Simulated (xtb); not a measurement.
**CH5InO (InH2(OMe)) at GFN1-xTB**

Aim: the energy change on altering one bond length of CH5InO (InH2(OMe)) at GFN1-xTB, from 2 runs. 

Program for the calculation: xtb 6.7.1.

13 further runs of the same task are left out: 13 set aside as unsound or not needed.

## (1) The molecule

CH5InO has 8 atoms, charge 0, and is taken as a singlet. SMILES: `[H][In]([H])[O]C`. Geometry: a GFN2-xTB relaxation, a rough one for these elements and not checked as a minimum.

Bond lengths: In1–O4 1.964 Å, O4–C5 1.406 Å, In1–H2 1.718 Å, In1–H3 1.694 Å, C5–H6 1.095 Å, C5–H7 1.095 Å, C5–H8 1.102 Å. Angles: In1–O4–C5 126.6°, H2–In1–O4 118.8°, H3–In1–O4 111.8°, O4–C5–H6 109.4°, O4–C5–H7 109.4°, O4–C5–H8 112.7°, H2–In1–H3 129.4°, H6–C5–H7 108.8°, H6–C5–H8 108.3°, H7–C5–H8 108.2°.

## (2) Energy and forces at GFN1-xTB

.CHRG

```
0
```

.UHF

```
0
```

coord

```
$coord
      1.157684018468      2.665893335793      1.330726239700  in
      4.190807832060      1.555395778657      1.660691318321  h
     -0.059809831844      5.518151461997      2.124732465484  h
     -1.408393983422      0.438151899256     -0.163820357744  o
     -1.033113272333     -2.036992481518     -1.052520759633  c
     -1.518980756235     -2.125299383322     -3.061979931515  h
     -2.262247835573     -3.335007562001     -0.010015548461  h
      0.934091623403     -2.680330843385     -0.827813426154  h
$end
```

On the command line:

```sh
$ xtb coord --grad --gfn 1 | tee coord.out
```

Output:

```text
* xtb version 6.7.1
[...]
          :  # basis functions                  28          :
[...]
          :  # electrons                        18          :
[...]
          :  Hamiltonian                  GFN1-xTB          :
[...]
          :  net charge                          0          :
          :  unpaired electrons                  0          :
[...]
   *** convergence criteria satisfied after 9 iterations ***
[...]
         ::                     SUMMARY                     ::
         :::::::::::::::::::::::::::::::::::::::::::::::::::::
         :: total energy             -11.026047593006 Eh    ::
         :: gradient norm              0.025778434050 Eh/a0 ::
         :: HOMO-LUMO gap              6.328768312936 eV    ::
         ::.................................................::
         :: SCC energy               -11.094971111334 Eh    ::
         :: -> electrostatic           0.058629455532 Eh    ::
         :: repulsion energy           0.070592470691 Eh    ::
         :: dispersion energy         -0.001668952362 Eh    ::
         :: halogen bond corr.         0.000000000000 Eh    ::
         :: add. restraining           0.000000000000 Eh    ::
         :: total charge               0.000000000000 e     ::
         :::::::::::::::::::::::::::::::::::::::::::::::::::::
[...]
         9        2.0000           -0.4076841             -11.0937 (HOMO)
        10                         -0.1751062              -4.7649 (LUMO)
[...]
     #   Z sym  total        # sym  WBO       # sym  WBO       # sym  WBO
 ---------------------------------------------------------------------------
     1  49      2.360 --     4      0.832     3      0.755     2      0.751
     2   1      1.004 --     1      0.751     3      0.161
     3   1      1.005 --     1      0.755     2      0.161
     4   8      2.043 --     5      0.985     1      0.832
     5   6      3.949 --     4      0.985     7      0.984     6      0.983
                             8      0.975
     6   1      1.020 --     5      0.983
     7   1      1.020 --     5      0.984
     8   1      1.010 --     5      0.975
 ---------------------------------------------------------------------------
[...]
          | TOTAL ENERGY              -11.026047593006 Eh   |
          | GRADIENT NORM               0.025778434050 Eh/α |
          | HOMO-LUMO GAP               6.328768312936 eV   |
           -------------------------------------------------
[...]
```

Standard error:

```text
normal termination of xtb
```

Wall time 0.021 s (1 thread of Arm Neoverse V1, shared host).

## (3) The distorted shape, same level

start.xyz

```xyz
8
CH5InO
In     0.582834     1.607180     0.774725
H      2.187894     1.019530     0.949335
H     -0.061436     3.116530     1.194895
O     -0.775076     0.428310    -0.016155
C     -0.546700    -1.077930    -0.556970
H     -0.803810    -1.124660    -1.620330
H     -1.197130    -1.764810    -0.005300
H      0.494300    -1.418370    -0.438060
```

On the command line:

```sh
$ xtb start.xyz --gfn1 --grad | tee run.log
```

Output:

```text
* xtb version 6.7.1
[...]
[WARNING] Please study the warnings concerning your input carefully
-1- prog_main_parseArguments: The use of '--gfn1' is discouraged, please use '--gfn 1' next time
########################################################################
[...]
          :  # basis functions                  28          :
[...]
          :  # electrons                        18          :
[...]
          :  Hamiltonian                  GFN1-xTB          :
[...]
          :  net charge                          0          :
          :  unpaired electrons                  0          :
[...]
   *** convergence criteria satisfied after 10 iterations ***
[...]
         ::                     SUMMARY                     ::
         :::::::::::::::::::::::::::::::::::::::::::::::::::::
         :: total energy             -11.006308790330 Eh    ::
         :: gradient norm              0.115348570248 Eh/a0 ::
         :: HOMO-LUMO gap              6.576963464136 eV    ::
         ::.................................................::
         :: SCC energy               -11.068337584528 Eh    ::
         :: -> electrostatic           0.062323073412 Eh    ::
         :: repulsion energy           0.063670806962 Eh    ::
         :: dispersion energy         -0.001642012765 Eh    ::
         :: halogen bond corr.         0.000000000000 Eh    ::
         :: add. restraining           0.000000000000 Eh    ::
         :: total charge               0.000000000000 e     ::
         :::::::::::::::::::::::::::::::::::::::::::::::::::::
[...]
         9        2.0000           -0.4194905             -11.4149 (HOMO)
        10                         -0.1777916              -4.8380 (LUMO)
[...]
     #   Z sym  total        # sym  WBO       # sym  WBO       # sym  WBO
 ---------------------------------------------------------------------------
     1  49      2.379 --     4      0.873     3      0.755     2      0.749
     2   1      1.004 --     1      0.749     3      0.161
     3   1      1.005 --     1      0.755     2      0.161
     4   8      2.020 --     5      0.942     1      0.873
     5   6      3.943 --     7      0.996     6      0.996     8      0.991
                             4      0.942
     6   1      1.018 --     5      0.996
     7   1      1.018 --     5      0.996
     8   1      1.010 --     5      0.991
 ---------------------------------------------------------------------------
[...]
          | TOTAL ENERGY              -11.006308790330 Eh   |
          | GRADIENT NORM               0.115348570248 Eh/α |
          | HOMO-LUMO GAP               6.576963464136 eV   |
           -------------------------------------------------
[...]
```

Standard error:

```text
normal termination of xtb
```

It took 0.017 s on 1 thread of Arm Neoverse V1, shared host.

## (4) Summary of results

Level: GFN1-xTB.

```
                                                         quantity         value
                                        first shape: total energy  -11.02605 Eh
                                       first shape: dipole moment        2.58 D
                                         first shape: HOMO energy     -11.09 eV
                                         first shape: LUMO energy      -4.76 eV
                                       first shape: HOMO–LUMO gap       6.33 eV
                                   first shape: dispersion energy  -4.38 kJ/mol
                            first shape: largest force on an atom    1.126 eV/Å
                                    distorted shape: total energy  -11.00631 Eh
                                   distorted shape: dipole moment        2.58 D
                                     distorted shape: HOMO energy     -11.41 eV
                                     distorted shape: LUMO energy      -4.84 eV
                                   distorted shape: HOMO–LUMO gap       6.58 eV
                               distorted shape: dispersion energy  -4.31 kJ/mol
                        distorted shape: largest force on an atom    4.766 eV/Å
energy change with the O4–C5 bond stretched from 1.406 to 1.617 Å      0.537 eV
```

**Reading.** With the O4–C5 bond stretched from 1.406 to 1.617 Å the energy rises by 0.54 eV (12.4 kcal/mol). The first shape isn't relaxed at this level, so the change isn't measured from a minimum. The largest force (first shape) is 1.13 eV/Å: the shape isn't a stationary point for this species at this level. Mulliken charges (first shape) run from -0.55 on O4 to +0.48 on In1. Mulliken charges (distorted shape) run from -0.56 on O4 to +0.47 on In1.
